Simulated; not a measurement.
# La6C: from a guess to a relaxed structure, part 3 of 4

Where does this trial cell of La6C go when cell and atoms are let free?

DFT PBE, scalar-relativistic, plane waves, PAW. The steps go on from the part before.

## (4) Full relaxation

The end of the coarse run is made exact in the group found at a tolerance of 0.06 Å and reduced to its primitive cell.

Contents of input.yaml:

```yaml
crystal:
  lattice:
    - [7.7233625614, 0.0, 0.0]
    - [0.0, 7.7233625614, 0.0]
    - [0.0, 0.0, 7.7233625614]
  atoms:
    - { symbol: La, position: [0.1916805704, 0.5, 0.5] }
    - { symbol: La, position: [0.5, 0.1916805704, 0.5] }
    - { symbol: La, position: [0.8083194296, 0.5, 0.5] }
    - { symbol: La, position: [0.5, 0.8083194296, 0.5] }
    - { symbol: La, position: [0.5, 0.5, 0.1916805704] }
    - { symbol: La, position: [0.5, 0.5, 0.8083194296] }
    - { symbol: C, position: [0.0, 0.0, 0.0] }
basis:
  ecutwfc: 420
kpoints:
  mp_grid: { grid: [6, 6, 6] }
hamiltonian:
  xc: pbe
scf:
  occupations: { method: gaussian, width: 0.1 }
output:
  forces: true
  stress: true
  eigenvalues: true
  write_density: true
  write_potential: true
  elf: true
  volumetric_format: npy
relax:
  adjacent_minimum: "off"
  f_tol: 0.01
  max_steps: 80
  cell: { stress_tol: 0.05 }
```

Run with:

```sh
dft run input.yaml --threads 1 --pin off --max-ram 2560MiB --backend cpu --events-out ev --progress --plain --runs-dir out
```

Standard output:

```text
Warning: RAYON_NUM_THREADS=1 ignored (pool sized by the plan → 1); use --threads N
[... 9 set-up lines as earlier in the session ...]
Crystal: 7 atoms, lattice volume = 460.701 Å³
Basis set: ecut = 420 eV, 9045 PW (Γ), exchange–correlation on 108×108×108 points (8 copies of the dense FFT grid, shifted against one another)
Bands: 42, of which v1, the nominal top of the filled ones, is band 35 counted from 1 (34 counted from 0)
[... 1 set-up line as earlier in the session ...]
Space group: Pm-3m (ITA 221), of the structure as read, at distance tolerance 7.7e-5 Å
k-points: 20 of 216
[... 8 set-up lines as earlier in the session ...]
SCF iter   1: F=—  HF=-37738.513709 eV  |F-HF|=—  |Δ(HF+E_count)|=         —  Δρ=6.64e-2  dr2=7.94e1  ethr=1.77e-3  ⟨swp⟩=6.3  Hψ=4352  notcnv=0
preconditioner: auto → LDOS  [metal: Δε(μ)=0.006 eV  Ē_g=1.197 eV  σ=0.100 eV  W_gap=0.04  n_scr=80 (ndim 8)  ℏωp=7.7 eV  f_vac=0.174  D(μ)=18.28/eV (n_scr^D=146)  β→1.0]
SCF iter   2: F=—  HF=-37759.367271 eV  |F-HF|=—  |Δ(HF+E_count)|=    2.09e1  Δρ=8.86e-2  dr2=1.55e2  ethr=1.77e-3  ⟨swp⟩=7.0  Hψ=2644  notcnv=0  defer=1
SCF iter   3: F=—  HF=-37744.886125 eV  |F-HF|=—  |Δ(HF+E_count)|=    1.45e1  Δρ=5.03e-2  dr2=4.53e1  ethr=1.77e-3  ⟨swp⟩=5.9  Hψ=2222  notcnv=0  defer=1
SCF iter   4: F=—  HF=-37738.107189 eV  |F-HF|=—  |Δ(HF+E_count)|=    6.78e0  Δρ=4.29e-2  dr2=3.25e1  ethr=1.77e-3  ⟨swp⟩=4.2  Hψ=1480  notcnv=0
SCF iter   5: F=—  HF=-37744.783873 eV  |F-HF|=—  |Δ(HF+E_count)|=    6.68e0  Δρ=5.01e-2  dr2=4.47e1  ethr=1.77e-3  ⟨swp⟩=3.8  Hψ=1581  notcnv=0  defer=1
SCF iter   6: F=—  HF=-37734.507266 eV  |F-HF|=—  |Δ(HF+E_count)|=    1.03e1  Δρ=1.34e-2  dr2=2.14e0  ethr=1.77e-3  ⟨swp⟩=7.5  Hψ=6842  notcnv=0
automatic band count: the SCF goes on with 49 bands, as 42 were too few: the levels above may hold too much charge
SCF iter   7: F=—  HF=-37735.770141 eV  |F-HF|=—  |Δ(HF+E_count)|=    1.26e0  Δρ=3.75e-2  dr2=2.46e1  ethr=1.77e-3  ⟨swp⟩=2.8  Hψ=1600  notcnv=0  defer=43  recentre
SCF iter   8: F=—  HF=-37736.258423 eV  |F-HF|=—  |Δ(HF+E_count)|=   4.88e-1  Δρ=5.67e-2  dr2=6.03e1  ethr=1.77e-3  ⟨swp⟩=4.7  Hψ=2650  notcnv=0  defer=39
SCF iter   9: F=—  HF=-37734.520513 eV  |F-HF|=—  |Δ(HF+E_count)|=    1.74e0  Δρ=9.46e-3  dr2=2.34e0  ethr=1.77e-3  ⟨swp⟩=2.0  Hψ=1506  notcnv=0  defer=50
SCF iter  10: F=—  HF=-37737.351975 eV  |F-HF|=—  |Δ(HF+E_count)|=    2.83e0  Δρ=4.09e-2  dr2=3.05e1  ethr=1.77e-3  ⟨swp⟩=4.6  Hψ=2620  notcnv=0  defer=39  recentre
SCF iter  11: F=—  HF=-37736.637487 eV  |F-HF|=—  |Δ(HF+E_count)|=   7.14e-1  Δρ=3.95e-2  dr2=2.86e1  ethr=1.77e-3  ⟨swp⟩=2.2  Hψ=1035  notcnv=0  defer=37
SCF iter  12: F=—  HF=-37734.574837 eV  |F-HF|=—  |Δ(HF+E_count)|=    2.06e0  Δρ=1.74e-2  dr2=4.99e0  ethr=1.77e-3  ⟨swp⟩=3.5  Hψ=1866  notcnv=0  defer=50
SCF iter  13: F=—  HF=-37734.639064 eV  |F-HF|=—  |Δ(HF+E_count)|=   6.42e-2  Δρ=2.06e-2  dr2=7.12e0  ethr=1.77e-3  ⟨swp⟩=1.6  Hψ=1161  notcnv=0  defer=39
SCF iter  14: F=—  HF=-37734.740150 eV  |F-HF|=—  |Δ(HF+E_count)|=   1.01e-1  Δρ=2.49e-2  dr2=1.07e1  ethr=1.77e-3  ⟨swp⟩=1.0  Hψ=911  notcnv=0  defer=39
SCF iter  15: F=—  HF=-37734.731263 eV  |F-HF|=—  |Δ(HF+E_count)|=   8.89e-3  Δρ=2.46e-2  dr2=1.04e1  ethr=1.77e-3  ⟨swp⟩=1.0  Hψ=911  notcnv=0  defer=39
SCF iter  16: F=—  HF=-37734.617325 eV  |F-HF|=—  |Δ(HF+E_count)|=   1.14e-1  Δρ=1.97e-2  dr2=6.53e0  ethr=1.77e-3  ⟨swp⟩=1.0  Hψ=911  notcnv=0  defer=39
SCF iter  17: F=—  HF=-37734.590657 eV  |F-HF|=—  |Δ(HF+E_count)|=   2.67e-2  Δρ=1.81e-2  dr2=5.50e0  ethr=1.77e-3  ⟨swp⟩=1.1  Hψ=1112  notcnv=0  defer=54
SCF iter  18: F=—  HF=-37734.483493 eV  |F-HF|=—  |Δ(HF+E_count)|=   1.07e-1  Δρ=6.41e-3  dr2=6.24e-1  ethr=1.77e-3  ⟨swp⟩=1.4  Hψ=928  notcnv=0  defer=54
SCF iter  19: F=—  HF=-37734.480346 eV  |F-HF|=—  |Δ(HF+E_count)|=   3.15e-3  Δρ=5.44e-3  dr2=5.02e-1  ethr=8.92e-4  ⟨swp⟩=1.4  Hψ=1127  notcnv=0  defer=59
SCF iter  20: F=—  HF=-37734.477444 eV  |F-HF|=—  |Δ(HF+E_count)|=   2.90e-3  Δρ=2.74e-3  dr2=1.24e-1  ethr=7.17e-4  ⟨swp⟩=1.2  Hψ=911  notcnv=0  defer=59
SCF iter  21: F=—  HF=-37734.477440 eV  |F-HF|=—  |Δ(HF+E_count)|=   4.91e-6  Δρ=4.57e-4  dr2=3.05e-3  ethr=1.78e-4  ⟨swp⟩=1.0  Hψ=916  notcnv=0  defer=57
SCF iter  22: F=—  HF=-37734.477777 eV  |F-HF|=—  |Δ(HF+E_count)|=   3.38e-4  Δρ=4.01e-4  dr2=2.76e-3  ethr=4.36e-6  ⟨swp⟩=2.0  Hψ=1079  notcnv=0  defer=54
SCF iter  23: F=—  HF=-37734.477802 eV  |F-HF|=—  |Δ(HF+E_count)|=   2.47e-5  Δρ=2.83e-4  dr2=1.37e-3  ethr=3.94e-6  ⟨swp⟩=1.0  Hψ=903  notcnv=0  defer=54
SCF iter  24: F=—  HF=-37734.477804 eV  |F-HF|=—  |Δ(HF+E_count)|=   1.77e-6  Δρ=1.33e-4  dr2=3.15e-4  ethr=1.96e-6  ⟨swp⟩=1.0  Hψ=903  notcnv=0  defer=54
SCF iter  25: F=—  HF=-37734.477803 eV  |F-HF|=—  |Δ(HF+E_count)|=   7.63e-7  Δρ=3.62e-5  dr2=2.38e-5  ethr=4.50e-7  ⟨swp⟩=1.0  Hψ=903  notcnv=0  defer=54
SCF iter  26: F=—  HF=-37734.478175 eV  |F-HF|=—  |Δ(HF+E_count)|=   3.72e-4  Δρ=3.29e-6  dr2=1.45e-7  ethr=3.41e-8  ⟨swp⟩=1.1  Hψ=957  notcnv=0  defer=62
SCF iter  27: F=-37734.478175 eV  HF=-37734.478175 eV  |F-HF|=3.30e-9  |Δ(HF+E_count)|=   7.08e-8  Δρ=6.86e-7  dr2=6.20e-9  ethr=1.43e-10  ⟨swp⟩=23.6  Hψ=8596  notcnv=0
SCF 1 converged in 27 iterations: F = -37734.478175 eV  dr2 = 6.20e-9
relax step   1: F+E_penalty+E_count = -37734.47817492 eV  Δ(F+E_penalty+E_count) = +0.000e0 eV  max|allowed force component| = 2.240e-2 eV/Å  Δτ_max = 0.0000 Å  P = +0.104 GPa  Ω = 460.701 Å³  (27 SCF iters, dr2 threshold 1.00e-7 eV, accepted)
Crystal: 7 atoms, lattice volume = 463.392 Å³
Bands: 49, of which v1, the nominal top of the filled ones, is band 35 counted from 1 (34 counted from 0)
[... 2 set-up lines as earlier in the session ...]
iter 1 solved again at ethr=4.74e-4 eV; its pass at ethr=3.10e-3 eV (dr2=3.32e-1 eV) is discarded
SCF iter   1: F=—  HF=-37734.485047 eV  |F-HF|=—  |Δ(HF+E_count)|=         —  Δρ=4.13e-3  dr2=3.32e-1  ethr=4.74e-4  ⟨swp⟩=1.0  Hψ=4083  notcnv=0
preconditioner: auto → LDOS  [metal: Δε(μ)=0.020 eV  Ē_g=1.977 eV  σ=0.100 eV  W_gap=0.11  n_scr=80 (ndim 8)  ℏωp=8.1 eV  f_vac=0.141  D(μ)=24.81/eV (n_scr^D=250)  β→1.0]
SCF iter   2: F=—  HF=-37734.479244 eV  |F-HF|=—  |Δ(HF+E_count)|=   5.80e-3  Δρ=6.24e-4  dr2=6.84e-3  ethr=4.74e-4  ⟨swp⟩=1.0  Hψ=980  notcnv=0
SCF iter   3: F=—  HF=-37734.479465 eV  |F-HF|=—  |Δ(HF+E_count)|=   2.21e-4  Δρ=3.24e-4  dr2=1.23e-3  ethr=9.77e-6  ⟨swp⟩=2.3  Hψ=1344  notcnv=0
SCF iter   4: F=—  HF=-37734.479216 eV  |F-HF|=—  |Δ(HF+E_count)|=   2.48e-4  Δρ=7.09e-5  dr2=5.96e-5  ethr=1.76e-6  ⟨swp⟩=2.1  Hψ=1607  notcnv=0
SCF iter   5: F=—  HF=-37734.479352 eV  |F-HF|=—  |Δ(HF+E_count)|=   1.36e-4  Δρ=3.93e-5  dr2=2.37e-5  ethr=8.51e-8  ⟨swp⟩=2.1  Hψ=1381  notcnv=0
SCF iter   6: F=—  HF=-37734.479605 eV  |F-HF|=—  |Δ(HF+E_count)|=   2.52e-4  Δρ=1.08e-5  dr2=1.91e-6  ethr=3.39e-8  ⟨swp⟩=1.4  Hψ=991  notcnv=0
SCF iter   7: F=-37734.479605 eV  HF=-37734.479605 eV  |F-HF|=1.17e-8  |Δ(HF+E_count)|=   4.94e-8  Δρ=1.52e-6  dr2=2.12e-8  ethr=4.48e-11  ⟨swp⟩=15.2  Hψ=8605  notcnv=0
SCF 2 converged in 7 iterations: F = -37734.479605 eV  dr2 = 2.12e-8
relax step   2: F+E_penalty+E_count = -37734.47960483 eV  Δ(F+E_penalty+E_count) = -1.430e-3 eV  max|allowed force component| = 1.003e-2 eV/Å  Δτ_max = 0.0028 Å  P = +0.058 GPa  Ω = 463.392 Å³  energy of the carried Pulay correction = -2.021e-4 eV  (7 SCF iters, dr2 threshold 3.14e-8 eV, accepted)
Crystal: 7 atoms, lattice volume = 466.869 Å³
Basis set: ecut = 420 eV, 9093 PW (Γ), exchange–correlation on 108×108×108 points (8 copies of the dense FFT grid, shifted against one another)
iter 1 solved again at ethr=7.88e-4 eV; its pass at ethr=3.10e-3 eV (dr2=5.51e-1 eV) is discarded
SCF iter   1: F=—  HF=-37734.489018 eV  |F-HF|=—  |Δ(HF+E_count)|=         —  Δρ=5.27e-3  dr2=5.52e-1  ethr=7.88e-4  ⟨swp⟩=1.0  Hψ=4143  notcnv=0
preconditioner: auto → LDOS  [metal: Δε(μ)=0.003 eV  Ē_g=1.960 eV  σ=0.100 eV  W_gap=0.01  n_scr=80 (ndim 8)  ℏωp=8.1 eV  f_vac=0.147  D(μ)=25.19/eV (n_scr^D=250)  β→1.0]
SCF iter   2: F=—  HF=-37734.479720 eV  |F-HF|=—  |Δ(HF+E_count)|=   9.30e-3  Δρ=8.24e-4  dr2=1.32e-2  ethr=7.88e-4  ⟨swp⟩=1.0  Hψ=980  notcnv=0
SCF iter   3: F=—  HF=-37734.479786 eV  |F-HF|=—  |Δ(HF+E_count)|=   6.59e-5  Δρ=2.57e-4  dr2=6.68e-4  ethr=1.88e-5  ⟨swp⟩=1.1  Hψ=981  notcnv=0
SCF iter   4: F=—  HF=-37734.479652 eV  |F-HF|=—  |Δ(HF+E_count)|=   1.33e-4  Δρ=8.49e-5  dr2=8.92e-5  ethr=9.54e-7  ⟨swp⟩=2.0  Hψ=1622  notcnv=0
SCF iter   5: F=—  HF=-37734.479789 eV  |F-HF|=—  |Δ(HF+E_count)|=   1.37e-4  Δρ=4.92e-5  dr2=3.81e-5  ethr=1.27e-7  ⟨swp⟩=2.0  Hψ=1187  notcnv=0
SCF iter   6: F=—  HF=-37734.479788 eV  |F-HF|=—  |Δ(HF+E_count)|=   9.09e-7  Δρ=1.57e-5  dr2=4.15e-6  ethr=5.44e-8  ⟨swp⟩=1.0  Hψ=980  notcnv=0
SCF iter   7: F=—  HF=-37734.480033 eV  |F-HF|=—  |Δ(HF+E_count)|=   2.45e-4  Δρ=1.69e-6  dr2=3.40e-8  ethr=5.93e-9  ⟨swp⟩=1.2  Hψ=986  notcnv=0
SCF iter   8: F=-37734.480033 eV  HF=-37734.480033 eV  |F-HF|=1.19e-9  |Δ(HF+E_count)|=   3.42e-8  Δρ=5.68e-7  dr2=3.19e-9  ethr=1.21e-11  ⟨swp⟩=15.3  Hψ=7795  notcnv=0
SCF 3 converged in 8 iterations: F = -37734.480033 eV  dr2 = 3.19e-9
relax step   3: F+E_penalty+E_count = -37734.48003325 eV  Δ(F+E_penalty+E_count) = -4.284e-4 eV  max|allowed force component| = 4.240e-3 eV/Å  Δτ_max = 0.0021 Å  P = -0.003 GPa  Ω = 466.869 Å³  energy of the carried Pulay correction = -4.614e-4 eV  (8 SCF iters, dr2 threshold 8.44e-9 eV, accepted)
Initial wavefunctions: pseudopotential atomic-orbital guess (no wavefunctions were taken with the density)
iter 1 solved again at ethr=1.11e-6 eV; its pass at ethr=3.10e-3 eV (dr2=7.74e-4 eV) is discarded
SCF iter   1: F=—  HF=-37734.480121 eV  |F-HF|=—  |Δ(HF+E_count)|=         —  Δρ=1.48e-5  dr2=1.97e-6  ethr=1.11e-6  ⟨swp⟩=6.7  Hψ=8379  notcnv=0
eigensolver tolerance schedule: the retry pair's looser diagonalisation over-reported the residual by 390.97 of it (diagonalisation noise at 0.16 of the residual, at the tolerance the schedule requests for it); recorded, not acted on — ethr = c·dr2/N_el stays at c = 1.0e-1
preconditioner: auto → LDOS  [metal: Δε(μ)=0.011 eV  Ē_g=1.966 eV  σ=0.100 eV  W_gap=0.06  n_scr=80 (ndim 8)  ℏωp=8.1 eV  f_vac=0.143  D(μ)=23.41/eV (n_scr^D=202)  β→1.0]
SCF iter   2: F=—  HF=-37734.480498 eV  |F-HF|=—  |Δ(HF+E_count)|=   3.77e-4  Δρ=6.43e-6  dr2=9.13e-7  ethr=2.82e-9  ⟨swp⟩=2.9  Hψ=1918  notcnv=0
SCF iter   3: F=—  HF=-37734.480498 eV  |F-HF|=—  |Δ(HF+E_count)|=   3.60e-9  Δρ=3.53e-6  dr2=2.35e-7  ethr=1.30e-9  ⟨swp⟩=1.0  Hψ=980  notcnv=0
SCF iter   4: F=—  HF=-37734.480498 eV  |F-HF|=—  |Δ(HF+E_count)|=   4.34e-9  Δρ=1.34e-6  dr2=3.87e-8  ethr=3.36e-10  ⟨swp⟩=1.0  Hψ=980  notcnv=0
SCF iter   5: F=—  HF=-37734.480498 eV  |F-HF|=—  |Δ(HF+E_count)|=  2.18e-10  Δρ=3.64e-7  dr2=2.79e-9  ethr=5.53e-11  ⟨swp⟩=1.1  Hψ=985  notcnv=0
SCF iter   6: F=—  HF=-37734.480498 eV  |F-HF|=—  |Δ(HF+E_count)|=  1.16e-10  Δρ=8.52e-8  dr2=1.18e-10  ethr=3.99e-12  ⟨swp⟩=2.0  Hψ=1233  notcnv=0
SCF iter   7: F=-37734.480498 eV  HF=-37734.480498 eV  |F-HF|=1.46e-11  |Δ(HF+E_count)|=  2.18e-11  Δρ=2.13e-8  dr2=1.33e-11  ethr=1.00e-12  ⟨swp⟩=9.9  Hψ=4883  notcnv=0
SCF 4 converged in 7 iterations: F = -37734.480498 eV  dr2 = 1.33e-11
relax step   4: F+E_penalty+E_count = -37734.48049814 eV  Δ(F+E_penalty+E_count) = -4.649e-4 eV  max|allowed force component| = 4.240e-3 eV/Å  Δτ_max = 0.0000 Å  P = -0.002 GPa  Ω = 466.869 Å³  stress off target by 1.71e-3 GPa  SCF on the basis re-selected at this cell (its energy is not comparable with the rows above)  (7 SCF iters)
basis re-selected at this cell: Δ(F+E_penalty+E_count) = -4.649e-4 eV, ΔP = +0.001 GPa vs the last step (what re-selecting the basis moved, of the pressure what is left beyond the Pulay correction that the steps carried, after the strain that the cell walked since its last selection, with what the two solves' SCF thresholds leave and, on support functions, any second-order correction that the steps lacked; it is no measure of the basis error at this ecutwfc). This SCF's stress stands 1.71e-3 GPa from its target on what of the cell is left free (relax.cell.stress_tol is 5.00e-2 GPa) and its largest allowed force component is 4.24e-3 eV/Å (relax.f_tol is 1.00e-2 eV/Å): within both
SCF converged after 7 iterations
Free energy (F): -37734.480498 eV
Harris-Foulkes:  -37734.480498 eV  (|F-HF|=1.46e-11)
Internal energy: -37734.363448 eV  (E = F + TS)
E sigma→0 (E₀):  -37734.421973 eV
Entropy (-TS):   -0.117050 eV (-16.721 meV/atom)
Fermi energy:    3.609801 eV
--- Per-component energies (eV) ---
  E_band       = -766.847726
  E_kinetic    = 1243.116099
  E_local      = -5624.074838  (includes V_loc(G=0)·N_el)
  E_nonlocal   = 599.698727
  E_hartree    = 2164.539491
  E_xc         = -875.545731
  E_vxc        = -933.581432  (∫ρ·V_xc dr)
  E_paw        = -32594.109754  (= ΣΔE_a)
  E_vpaw       = -381.085476  (= ΣTr[D̂ρ^β])
  E_aug_tail   = 0.000000  (compensation charges beyond the density's cutoff)
  E_ewald      = -2647.987442
  E_smearing   = -0.117050  (= −TS)
  E_closure    = -0.000000  (closes the sum)
  Σ components = -37734.480498   (vs F -37734.480498, Δ=0.00e0)
--- Forces (eV/Å), atoms counted from 1 ---
  atom   1  La     0.00424026    -0.00000000    -0.00000000
  atom   2  La     0.00000000     0.00424026     0.00000000
  atom   3  La    -0.00424026     0.00000000     0.00000000
  atom   4  La    -0.00000000    -0.00424026    -0.00000000
  atom   5  La     0.00000000     0.00000000     0.00424026
  atom   6  La    -0.00000000     0.00000000    -0.00424026
  atom   7  C      0.00000000    -0.00000000     0.00000000
  max |Σ_I F_I| component: 2.60e-17 eV/Å
--- Stress (GPa, compression-positive) ---
       -0.001705       0.000000      -0.000000
        0.000000      -0.001705      -0.000000
       -0.000000      -0.000000      -0.001705
  P = ⅓ Tr σ = -0.0017 GPa (-0.017 kbar)
--- Band table (eV; the first three rows and the last of 20) ---
  k-point 0: bands = ["-29.5550", "-29.2725", "-29.2725", "-29.0406", "-29.0406", "-29.0406", "-14.6978", "-13.4942", "-13.4942", "-13.4519", "-13.4519", "-13.4519", "-13.3651", "-13.3651", "-13.3651", "-13.0847", "-13.0847", "-13.0847", "-12.4150", "-12.4150", "-12.4150", "-11.8206", "-11.8206", "-11.8206", "-4.6102", "1.6519", "2.1695", "3.2027", "3.2027", "3.2027", "3.2409", "3.3171", "3.3171", "3.6056", "3.6056", "3.6056", "3.8275", "3.8275", "3.8275", "3.8858", "3.8858", "3.8858", "4.8606", "4.8606", "4.8700", "4.8700", "4.8700", "4.8750", "4.8904"]
  k-point 1: bands = ["-29.5450", "-29.2947", "-29.2725", "-29.0406", "-29.0406", "-29.0283", "-14.6577", "-13.7416", "-13.4942", "-13.4698", "-13.4698", "-13.3693", "-13.3693", "-13.3651", "-13.2381", "-13.0847", "-13.0410", "-13.0410", "-12.4443", "-12.4443", "-12.4150", "-11.8279", "-11.8128", "-11.8128", "-4.6100", "1.7479", "2.2216", "3.1285", "3.1928", "3.1928", "3.1939", "3.3042", "3.3922", "3.5618", "3.5618", "3.6646", "3.6685", "3.6685", "3.8759", "3.8801", "4.1312", "4.1312", "4.4636", "4.8511", "4.8511", "4.8545", "4.8628", "4.9102", "4.9102"]
  k-point 2: bands = ["-29.5200", "-29.3403", "-29.2725", "-29.0406", "-29.0406", "-29.0076", "-14.5491", "-13.9993", "-13.5013", "-13.5013", "-13.4942", "-13.3732", "-13.3732", "-13.3651", "-13.0848", "-13.0754", "-12.9528", "-12.9528", "-12.5115", "-12.5115", "-12.4150", "-11.8434", "-11.7984", "-11.7984", "-4.6097", "1.9931", "2.3418", "2.9262", "3.1177", "3.1591", "3.1591", "3.3467", "3.4912", "3.4912", "3.5936", "3.5945", "3.5945", "3.7461", "3.8673", "3.9517", "4.0059", "4.4069", "4.4069", "4.6695", "4.7156", "4.8214", "4.8214", "4.8839", "4.9036"]
  k-point 19: bands = ["-29.3665", "-29.3665", "-29.3665", "-29.2473", "-28.9371", "-28.9371", "-14.1032", "-14.1032", "-14.1032", "-13.6227", "-13.6227", "-13.6227", "-13.0188", "-12.7908", "-12.7908", "-12.7908", "-12.7763", "-12.7763", "-12.7763", "-12.7341", "-12.7341", "-12.7341", "-11.4991", "-11.4991", "-4.6091", "2.6142", "2.6142", "2.6142", "2.7828", "3.1399", "3.4625", "3.4625", "3.4625", "3.5547", "3.5547", "3.5547", "3.9540", "3.9540", "3.9540", "4.2538", "4.2549", "4.2549", "4.5435", "4.5435", "4.5435", "4.5568", "4.5568", "4.5568", "4.7832"]
--- Relaxed structure (3 steps of the walk, 3 accepted, 1 SCFs on fresh bases) ---
  F+E_penalty+E_count = -37734.48049814 eV   max|allowed force component| = 4.240e-3 eV/Å   (the final SCF, on the basis selected at the relaxed cell)
  cell:  # Å, volume = 466.8694 Å³
    - [7.7576792413358255, 3.6913657267422018e-34, 1.2839532962581572e-34]
    - [1.1234591342258874e-34, 7.7576792413358255, 0.0]
    - [0.0, 0.0, 7.7576792413358255]
  atoms:
    - { symbol: La, position: [0.1923145794314604, 0.5, 0.5] }
    - { symbol: La, position: [0.5, 0.1923145794314604, 0.5] }
    - { symbol: La, position: [0.8076854205685395, 0.5, 0.5] }
    - { symbol: La, position: [0.5, 0.8076854205685395, 0.5] }
    - { symbol: La, position: [0.5, 0.5, 0.1923145794314604] }
    - { symbol: La, position: [0.5, 0.5, 0.8076854205685395] }
    - { symbol: C, position: [-1.2601796773115933e-34, 1.604337731494093e-20, -1.7811726887796374e-36] }
```

Run time: 7.9 min. Hardware: 1 thread of Intel Xeon at 2.50GHz (Skylake/Cascade Lake), shared host; peak memory 0.84 GiB.

The steps of the relaxation:

| step | E - E(step 1) (eV/cell) | largest force component (eV/Å) | pressure (GPa) | volume (Å³) |
| --- | --- | --- | --- | --- |
| 1 | 0.0000 | 0.0224 | 0.10 | 460.70 |
| 2 | -0.0014 | 0.0100 | 0.06 | 463.39 |
| 3 | -0.0019 | 0.0042 | 0.00 | 466.87 |
| 4 | -0.0023 | 0.0042 | 0.00 | 466.87 |

Step 1 is the start. Step 4 repeats the geometry before it on a plane-wave basis chosen anew for that cell, so its energy need not be comparable with the rows above.

|  | before | after | change |
| --- | --- | --- | --- |
| a (Å) | 7.723 | 7.758 | +0.4 % |
| b (Å) | 7.723 | 7.758 | +0.4 % |
| c (Å) | 7.723 | 7.758 | +0.4 % |
| volume (Å³/atom) | 65.81 | 66.70 | +1.3 % |
| shortest distance (Å) | 2.961 | 2.984 | +0.8 % |
| space group (0.01 Å) | Pm-3m | Pm-3m | same |

The run keeps the 48 symmetry operations of the start, so it could not have lowered the symmetry.

Density in a lattice plane of the grid's cell (edges 7.76 and 7.76 Å, at 0.500 of the third edge), which holds La.

Values in e/Å³, 12 rows by 12 columns:
```
0.00 0.01 0.01 0.02 0.12 0.70 1.20 0.70 0.12 0.02 0.01 0.01
0.01 0.01 0.01 0.03 0.21 1.54 1.40 1.54 0.21 0.03 0.01 0.01
0.03 0.02 0.03 0.05 0.19 1.33 1.57 1.33 0.19 0.05 0.03 0.02
0.08 0.12 0.21 0.19 0.16 0.33 0.54 0.33 0.16 0.19 0.21 0.12
0.20 0.70 1.54 1.33 0.33 0.14 0.14 0.14 0.33 1.33 1.54 0.70
0.27 1.20 1.40 1.57 0.54 0.14 0.12 0.14 0.54 1.57 1.40 1.20
0.20 0.70 1.54 1.33 0.33 0.14 0.14 0.14 0.33 1.33 1.54 0.70
0.08 0.12 0.21 0.19 0.16 0.33 0.54 0.33 0.16 0.19 0.21 0.12
0.03 0.02 0.03 0.05 0.19 1.33 1.57 1.33 0.19 0.05 0.03 0.02
0.01 0.01 0.01 0.03 0.21 1.54 1.40 1.54 0.21 0.03 0.01 0.01
0.00 0.01 0.01 0.02 0.12 0.70 1.20 0.70 0.12 0.02 0.01 0.01
0.00 0.00 0.01 0.03 0.08 0.20 0.27 0.20 0.08 0.03 0.01 0.00
```
Columns run along the first of these edges and rows up along the second, over one cell in 12 and 12 even steps from the bottom left corner. Atoms in the plane (fractional): La at (0.19, 0.50), La at (0.81, 0.50), La at (0.50, 0.19), La at (0.50, 0.81).

ELF in the same plane.

Ten even steps from '0' (0.01) to '9' (0.81):
```
000112223456665432221100
001111013799999731011110
111100003996269930000111
221000003992029930000012
321000002798589720000012
321110111479997411101112
334566422233433222466543
247999973222222237999974
149954895235553259845994
148600596236663269500684
149954895235553259845994
247999973222222237999974
334566422233433222466543
321110111479997411101112
321000002798589720000012
221000003992029930000012
111100003996269930000111
001111013799999731011110
000112223456665432221100
000112333321112333321100
```
Columns run along the first of these edges and rows up along the second, over one cell in 24 and 20 even steps from the bottom left corner. Atoms in the plane (fractional): La at (0.19, 0.50), La at (0.81, 0.50), La at (0.50, 0.19), La at (0.50, 0.81).

Both are smooth fields of the valence electrons: close to the nuclei they are not physical.

The highest ELF values outside the cores: 0.87 in the shell around C, 0.7 Å from C; 0.68 between the atoms, 2.1 Å from La.

[end of part 3 of 4]
